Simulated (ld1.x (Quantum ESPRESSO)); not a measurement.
# Pseudopotential generation for holmium: PAW, PBEsol

Aim: build the potential from the settings below, then test how well it stands in for the atom: other configurations, scattering, ghost states and the plane-wave cutoff that it needs.

Program: ld1.x (Quantum ESPRESSO) 7.5. Reference atom: PBEsol, scalar-relativistic, spherical and spin-unpolarised. All values are calculated.

## (1) Settings

The settings as typed:

```
element                 : holmium (Ho, Z = 67)
type                    : PAW
frozen core             : [Kr] 4d10 5s2
valence charge          : 19
reference configuration : 4f11 5p6 5d0 6s1 6p0 (charge +1)
partial waves           : 6s (bound): rcut 2.60, rcutus 3.55 bohr; 6s channel at 1.05 Ry: rcut 2.60, rcutus 3.55 bohr; 5p (bound): rcut 2.10, rcutus 2.45 bohr; 6p (bound, empty): rcut 2.10, rcutus 2.45 bohr; 5d (bound, empty): rcut 3.50, rcutus 3.90 bohr; 5d channel at -0.15 Ry: rcut 3.50, rcutus 3.90 bohr; 4f (bound): rcut 0.90, rcutus 1.20 bohr; 4f channel at 1.2 Ry: rcut 0.90, rcutus 1.20 bohr
local potential         : all-electron potential smoothed inside 1.85 bohr (lloc = -1)
core correction         : Bessel-smoothed model core inside 0.80 bohr
augmentation charge     : PSQ, inside the norm-conserving radii
```

An earlier all-electron run gives the scale for the radii.

All-electron outer shells of the reference configuration (PBEsol, scalar-relativistic, ld1.x):

```
shell  level (eV)  outermost node (bohr)  outermost maximum (bohr)
   4d     -165.54                   0.25                      0.53
   5s      -57.01                   0.61                      1.13
   5p      -32.47                   0.66                      1.29
   4f       -9.70                      –                      0.53
   6s       -8.94                   1.54                      3.18
   5d       -6.78                   0.75                      1.98
   6p       -5.41                   1.86                      4.14
```

## (2) Generation

Ho.in reads:

```
 &input
   title='Ho', zed=67., rel=1, dft='PBESOL', iswitch=3,
   config='[Xe] 4f11 5d0 6s1 6p0',
   nld=4, rlderiv=4.25, eminld=-4.0, emaxld=5.0, deld=0.02
 /
 &inputp
   pseudotype=3, lpaw=.true., tm=.true., lloc=-1, rcloc=1.85,
   nlcc=.true., new_core_ps=.true., rcore=0.80,
   which_augfun='PSQ', rmatch_augfun_nc=.true.,
   file_pseudopw='Ho.UPF', file_wfcaegen='ae.wfc', file_wfcncgen='nc.wfc', file_beta='beta', file_chi='chi', file_wfcusgen='us.wfc'
 /
8
6S  1  0   1.00   0.00  2.60  3.55  0.0
6S  1  0   0.00   1.05  2.60  3.55  0.0
5P  2  1   6.00   0.00  2.10  2.45  0.0
6P  3  1   0.00   0.00  2.10  2.45  0.0
5D  3  2   0.00   0.00  3.50  3.90  0.0
5D  3  2   0.00  -0.15  3.50  3.90  0.0
4F  4  3  11.00   0.00  0.90  1.20  0.0
4F  4  3   0.00   1.20  0.90  1.20  0.0
 &test
   configts(1)='4f11 5p6 5d0 6s1 6p0'
 /
```

Launch:

```sh
$ ld1.x < Ho.in > Ho.out
```

What the program wrote to Ho.out (without the banner and most projector matrices):

```text
     Program LD1 v.7.5
     --------------------------- All-electron run ----------------------------

     Ho
     scalar relativistic calculation

     atomic number is 67.00
     dft =PBESOL   lsd =0 sic =0 latt =0  beta=0.20 tr2=1.0E-14
     Exchange-correlation= PBESOL
                           (   1   4  10   8   0   0   0)
     mesh =1265 r(mesh) =  99.01857 a.u. xmin = -7.00 dx = 0.01250
     1 Ry =  13.60569312 eV, c = 137.03599908

     n l     nl                  e(Ry)          e(Ha)          e(eV)
     1 0     1S 1( 2.00)     -4078.0883     -2039.0441    -55485.2176
     2 0     2S 1( 2.00)      -682.5429      -341.2714     -9286.4687
     2 1     2P 1( 6.00)      -604.7659      -302.3830     -8228.2595
     3 0     3S 1( 2.00)      -152.7941       -76.3971     -2078.8700
     3 1     3P 1( 6.00)      -129.0317       -64.5158     -1755.5657
     4 0     4S 1( 2.00)       -30.5427       -15.2714      -415.5547
     4 1     4P 1( 6.00)       -22.7233       -11.3617      -309.1664
     3 2     3D 1(10.00)       -98.8808       -49.4404     -1345.3413
     5 0     5S 1( 2.00)        -4.1902        -2.0951       -57.0101
     5 1     5P 1( 6.00)        -2.3867        -1.1934       -32.4729
     4 2     4D 1(10.00)       -12.1666        -6.0833      -165.5349
     4 3     4F 1(11.00)        -0.7133        -0.3567        -9.7056
     5 2     5D 1( 0.00)        -0.4984        -0.2492        -6.7806
     6 0     6S 1( 1.00)        -0.6571        -0.3285        -8.9397
     6 1     6P 1( 0.00)        -0.3978        -0.1989        -5.4125

     final scf error:  6.6E-15 reached in  28 iterations

     Etot =  -25224.033918 Ry,  -12612.016959 Ha, -343190.464806 eV

     Ekin =   27280.574076 Ry,   13640.287038 Ha,  371171.119103 eV
     Encl =  -61796.280052 Ry,  -30898.140026 Ha, -840781.222527 eV
     Eh   =    9823.659371 Ry,    4911.829685 Ha,  133657.694740 eV
     Exc  =    -531.987313 Ry,    -265.993656 Ha,   -7238.056123 eV

     normalization and overlap integrals

     s(1S/1S) =  1.000000  <r> =   0.0207  <r2> =    0.0006  r(max) =   0.0132
     s(2S/2S) =  1.000000  <r> =   0.0881  <r2> =    0.0092  r(max) =   0.0749
     s(2P/2P) =  1.000000  <r> =   0.0781  <r2> =    0.0074  r(max) =   0.0605
     s(3S/3S) =  1.000000  <r> =   0.2299  <r2> =    0.0604  r(max) =   0.2113
     s(3P/3P) =  1.000000  <r> =   0.2289  <r2> =    0.0607  r(max) =   0.2086
     s(4S/4S) =  1.000000  <r> =   0.5189  <r2> =    0.3041  r(max) =   0.4821
     s(4P/4P) =  1.000000  <r> =   0.5503  <r2> =    0.3446  r(max) =   0.5068
     s(3D/3D) =  1.000000  <r> =   0.2079  <r2> =    0.0507  r(max) =   0.1687
     s(5S/5S) =  1.000000  <r> =   1.2763  <r2> =    1.8359  r(max) =   1.1278
     s(5P/5P) =  1.000000  <r> =   1.5172  <r2> =    2.6243  r(max) =   1.2941
     s(4D/4D) =  1.000000  <r> =   0.5967  <r2> =    0.4135  r(max) =   0.5261
     s(4F/4F) =  1.000000  <r> =   0.8495  <r2> =    0.9982  r(max) =   0.5261
     s(5D/5D) =  1.000000  <r> =   2.7836  <r2> =    9.4101  r(max) =   1.9794
     s(6S/6S) =  1.000000  <r> =   3.6608  <r2> =   15.0955  r(max) =   3.1829
     s(6P/6P) =  1.000000  <r> =   4.7688  <r2> =   25.6428  r(max) =   4.1384

     ------------------------ End of All-electron run ------------------------

     --------------------- Generating PAW atomic setup --------------------

      Generating local potential from pseudized AE potential:
      Matching radius rcloc =   1.8500

      Local pseudo, rcloc= 1.859 Estimated cut-off energy=     7.03 Ry

      Computing core charge for nlcc:

       r > 0.80 : true rho core
      Core charge pseudized with two Bessel functions
      Integrated core pseudo-charge :  26.36
      Wfc-us  6S rcutus= 3.562  Estimated cut-off energy=     3.65 Ry
      Wfc-us  6S rcutus= 3.562  Estimated cut-off energy=     7.61 Ry
      Wfc-us  5P rcutus= 2.448  Estimated cut-off energy=    14.26 Ry
      Wfc-us  6P rcutus= 2.448  Estimated cut-off energy=    26.57 Ry
      Wfc-us  5D rcutus= 3.937  Estimated cut-off energy=     7.56 Ry
      Wfc-us  5D rcutus= 3.937  Estimated cut-off energy=    12.74 Ry
      Wfc-us  4F rcutus= 1.186  Estimated cut-off energy=   112.53 Ry
      Wfc-us  4F rcutus= 1.186  Estimated cut-off energy=   159.46 Ry

     Required augmentation: PSQ   radius:    3.900000
      Problem with multipole  5  2:  5  2 l3=  2      0.0000270
      Problem with multipole  5  2:  5  2 l3=  4      0.0003249
      Problem with multipole  6  2:  6  2 l3=  4      0.0000830

     Q pseudized with Bessel functions
     Expected ecutrho=     740.6104 due to l1=  2   l2=  3

     Estimated PAW energy = -762.027796 Ryd

     The PAW screened D coefficients
     1.23458     1.03235     0.00000     0.00000     0.00000     0.00000
     0.00000     0.00000
     1.03235     0.96816     0.00000     0.00000     0.00000     0.00000
     0.00000     0.00000
     0.00000     0.00000     0.03736     0.86052     0.00000     0.00000
     0.00000     0.00000
     0.00000     0.00000     0.86052     0.47737     0.00000     0.00000
     0.00000     0.00000
     0.00000     0.00000     0.00000     0.00000    -0.24844    -0.04562
     0.00000     0.00000
     0.00000     0.00000     0.00000     0.00000    -0.04562    -0.01478
     0.00000     0.00000
     0.00000     0.00000     0.00000     0.00000     0.00000     0.00000
    -5.27221    -2.87603
     0.00000     0.00000     0.00000     0.00000     0.00000     0.00000
    -2.87603    -1.78720

     The PAW descreened D coefficients (US)
     0.70241     0.71856     0.00000     0.00000     0.00000     0.00000
     0.00000     0.00000
     0.71856   -10.92742     0.00000     0.00000     0.00000     0.00000
     0.00000     0.00000
     0.00000     0.00000     0.05619    -0.28184     0.00000     0.00000
     0.00000     0.00000
     0.00000     0.00000    -0.28184    -1.47232     0.00000     0.00000
     0.00000     0.00000
     0.00000     0.00000     0.00000     0.00000   -13.70918     1.66865
     0.00000     0.00000
     0.00000     0.00000     0.00000     0.00000     1.66865    -4.11068
     0.00000     0.00000
     0.00000     0.00000     0.00000     0.00000     0.00000     0.00000
     0.32250     0.56677
     0.00000     0.00000     0.00000     0.00000     0.00000     0.00000
     0.56677     0.34001

     ------------------- End of pseudopotential generation -------------------

     [... the all-electron block is printed once more ...]


     Computing logarithmic derivative in   4.26984
     Computing logarithmic derivative in   4.26984
     Computing the partial wave expansion
     R is outside the sphere for l=    0 j= 0.00
     R is outside the sphere for l=    0 j= 0.00
     R is outside the sphere for l=    1 j= 0.00
     R is outside the sphere for l=    1 j= 0.00
     R is outside the sphere for l=    2 j= 0.00
     R is outside the sphere for l=    2 j= 0.00
     R is outside the sphere for l=    3 j= 0.00
     R is outside the sphere for l=    3 j= 0.00

     ---------------------- Testing the pseudopotential ----------------------

     Ho
     scalar relativistic calculation

     atomic number is 67.00   valence charge is 19.00
     dft = SLA  PW   PSX  PSC   lsd =0 sic =0 latt =0  beta=0.20 tr2=1.0E-14
     mesh =1265 r(mesh) =  99.01857 xmin = -7.00 dx = 0.01250

     n l     nl             e AE (Ry)        e PS (Ry)    De AE-PS (Ry)
     4 3     4F   1(11.00)       -0.71335       -0.71340        0.00005
     2 1     5P   1( 6.00)       -2.38671       -2.38675        0.00003
     3 2     5D   1( 0.00)       -0.49837       -0.49839        0.00002
     1 0     6S   1( 1.00)       -0.65706       -0.65707        0.00001
     3 1     6P   1( 0.00)       -0.39781       -0.39782        0.00001

     eps = 1.1E-15  iter =  6

     Etot =  -25224.033918 Ry,  -12612.016959 Ha, -343190.464806 eV
     Etotps =  -762.027803 Ry,    -381.013902 Ha,  -10367.916441 eV

     Ekin =     591.159708 Ry,     295.579854 Ha,    8043.137573 eV
     Encl =   -1082.841286 Ry,    -541.420643 Ha,  -14732.806239 eV
     Ehrt =     261.641015 Ry,     130.820508 Ha,    3559.807362 eV
     Ecxc =    -531.987240 Ry,    -265.993620 Ha,   -7238.055138 eV
     (Ecc =     -93.264963 Ry,     -46.632482 Ha,   -1268.934470 eV)

     ---------------------- End of pseudopotential test ----------------------
```

It took 2 s on 1 thread, shared host. This counts the later configuration tests of the new file too.

All-electron and pseudo partial waves u(r) = r·R(r), from the program's wave files:

| r (bohr) | 4f AE | 4f PS |
| --- | --- | --- |
| 0.195 | 0.4328 | 0.0132 |
| 0.390 | 1.0115 | 0.1586 |
| 0.585 | 1.0887 | 0.4900 |
| 0.780 | 0.9529 | 0.7655 |
| 0.975 | 0.7839 | 0.7715 |
| 1.170 | 0.6341 | 0.6341 |
| 1.365 | 0.5120 | 0.5120 |
| 1.560 | 0.4149 | 0.4149 |
| 1.755 | 0.3383 | 0.3383 |
| 1.950 | 0.2775 | 0.2775 |
| 2.145 | 0.2291 | 0.2291 |
| 2.340 | 0.1903 | 0.1903 |
| 2.535 | 0.1589 | 0.1589 |
| 2.730 | 0.1334 | 0.1334 |
| 2.925 | 0.1126 | 0.1126 |
| 3.120 | 0.0954 | 0.0954 |
| 3.315 | 0.0812 | 0.0812 |
| 3.510 | 0.0693 | 0.0693 |
| 3.705 | 0.0593 | 0.0593 |
| 3.900 | 0.0508 | 0.0508 |
| 4.095 | 0.0436 | 0.0436 |
| 4.290 | 0.0375 | 0.0375 |
| 4.485 | 0.0322 | 0.0322 |
| 4.680 | 0.0277 | 0.0277 |
| 4.875 | 0.0238 | 0.0238 |
| 5.070 | 0.0205 | 0.0205 |

## (3) Testing the new file in other configurations

Ho.test.in reads:

```
 &input
   title='Ho', zed=67., rel=1, dft='PBESOL', iswitch=2,
   config='[Xe] 4f11 5d0 6s1 6p0'
 /
 &test
   file_pseudo='Ho.UPF', nconf=8,
   configts(1)='4f11 5p6 5d0 6s1 6p0',
   configts(2)='4f11 5p6 5d0 6s2 6p0',
   configts(3)='4f11 5p6 5d0 6s0 6p0',
   configts(4)='4f10 5p6 5d0 6s0 6p0',
   configts(5)='4f11 5p5 5d0 6s2 6p0',
   configts(6)='4f9 5p6 5d0 6s0 6p0',
   configts(7)='4f11 5p6 5d0 6s0 6p2',
   configts(8)='4f11 5p6 5d0 6s1.5 6p0'
 /
```

Launch:

```sh
$ ld1.x < Ho.test.in > Ho.test.out
```

Ho.test.out, the pseudopotential blocks:

```text
     ---------------------- Testing the pseudopotential ----------------------

     Ho
     scalar relativistic calculation

     atomic number is 67.00   valence charge is 19.00
     dft =SLA  PW   PSX  PSC   lsd =0 sic =0 latt =0  beta=0.20 tr2=1.0E-14
     mesh =1265 r(mesh) =  99.01857 xmin = -7.00 dx = 0.01250

     n l     nl             e AE (Ry)        e PS (Ry)    De AE-PS (Ry)
     4 3     4F   1(11.00)       -0.71335       -0.71340        0.00005
     2 1     5P   1( 6.00)       -2.38671       -2.38675        0.00003
     3 2     5D   1( 0.00)       -0.49837       -0.49839        0.00002
     1 0     6S   1( 1.00)       -0.65706       -0.65707        0.00001
     3 1     6P   1( 0.00)       -0.39781       -0.39782        0.00001

     eps = 1.1E-15  iter =  6

     Etot =  -25224.033918 Ry,  -12612.016959 Ha, -343190.464806 eV
     Etotps =  -762.027803 Ry,    -381.013902 Ha,  -10367.916441 eV

     Ekin =     591.159708 Ry,     295.579854 Ha,    8043.137574 eV
     Encl =   -1082.841286 Ry,    -541.420643 Ha,  -14732.806238 eV
     Ehrt =     261.641015 Ry,     130.820508 Ha,    3559.807362 eV
     Ecxc =    -531.987240 Ry,    -265.993620 Ha,   -7238.055138 eV
     (Ecc =     -93.264963 Ry,     -46.632482 Ha,   -1268.934470 eV)

     ---------------------- End of pseudopotential test ----------------------
```

7 tests gave no usable energy difference (4f11 5p6 5d0 6s2 6p0; 4f11 5p6 5d0 6s0 6p0; 4f10 5p6 5d0 6s0 6p0; 4f11 5p5 5d0 6s2 6p0; others); the test run stopped with "negative rho".

## (4) Logarithmic derivatives

Taken from the files of the generation run. The phase is arctan(r·u′/u) with u = r·R, unwrapped, with energies in Ry. A pole is an energy at which the radial function vanishes at the test radius. The pseudo phase is shifted by a multiple of π to meet the all-electron one at the reference energy. Levels narrower than the energy grid can be missing from the poles. Left out: p, d, where the overlap operator is not positive , so their phases aren't trusted. The last column is the largest difference on the grid between −1 and +1 Ry.

| channel | radius (bohr) | reference (Ry) | poles AE | poles PS | window around the reference with phases within 0.05 rad (Ry) | largest difference near zero (rad) |
| --- | --- | --- | --- | --- | --- | --- |
| s | 4.27 | -0.66 | -0.18, 2.93 | -0.18, 2.84, 4.93 | below 3.6 | 0.000 |
| f | 4.27 | -0.71 | -0.71, 1.25, 3.87 | -0.71, 1.25, 3.88 | the whole range | 0.000 |

Phases (rad) along the scan:

| E (Ry) | s AE | s PS | f AE | f PS |
| --- | --- | --- | --- | --- |
| -4.00 | 1.440 | 1.440 | 1.453 | 1.453 |
| -3.52 | 1.429 | 1.429 | 1.446 | 1.446 |
| -3.04 | 1.414 | 1.414 | 1.436 | 1.436 |
| -2.56 | 1.393 | 1.393 | 1.424 | 1.424 |
| -2.08 | 1.360 | 1.360 | 1.408 | 1.408 |
| -1.60 | 1.297 | 1.296 | 1.385 | 1.385 |
| -1.12 | 1.095 | 1.095 | 1.349 | 1.349 |
| -0.64 | -0.996 | -0.996 | -1.835 | -1.835 |
| -0.16 | -1.580 | -1.580 | -2.006 | -2.006 |
| 0.32 | -1.735 | -1.735 | -3.036 | -3.036 |
| 0.80 | -1.990 | -1.991 | -4.498 | -4.498 |
| 1.28 | -3.694 | -3.696 | -4.722 | -4.722 |
| 1.76 | -4.484 | -4.486 | -4.870 | -4.870 |
| 2.24 | -4.625 | -4.629 | -5.367 | -5.366 |
| 2.72 | -4.691 | -4.698 | -7.510 | -7.509 |
| 3.20 | -4.737 | -4.756 | -7.751 | -7.751 |
| 3.68 | -4.784 | -4.857 | -7.831 | -7.831 |
| 4.16 | -4.850 | -7.215 | -7.886 | -7.885 |
| 4.64 | -5.013 | -7.803 | -7.947 | -7.946 |

## (5) Cutoff and ghost test in a Bessel basis

A separate test, outside the generator: the pseudo-atom's Hamiltonian at the reference potential is diagonalised in spherical Bessel functions j_l(qr) that vanish at 20 bohr, with q² up to the cutoff.

No cutoffs are read. The overlap operator is not positive in p, d (lowest eigenvalue -0.534), so the test is not defined there. Ghost test: ghost state, bound below the all-electron valence or empty levels of the same l: s at -239.8 eV (p, d not tested).

## (6) Results

| quantity | value |
| --- | --- |
| cutoffs | not determined |
| bound ghosts | s at -239.76 eV |
| configuration tests | no usable energy difference |
| largest phase difference near zero energy, channels read | 0.000 rad |
| lowest eigenvalue of the overlap (Bessel basis) | -0.534 (d) |
| density cutoff estimated by the generator | 741 Ry |

**Reading.** It has a bound ghost (s), a state that the atom doesn't have, and that rules the file out. The overlap operator is not positive definite in p, d, so a plane-wave run would break down once the basis is large enough. The test run broke off, so later configurations gave nothing; no test gave an energy difference. No cutoffs are read. Near zero energy the phases of the channels with partial waves that could be evaluated agree within 0.001 rad. All of this concerns the isolated atom, not yet a solid.
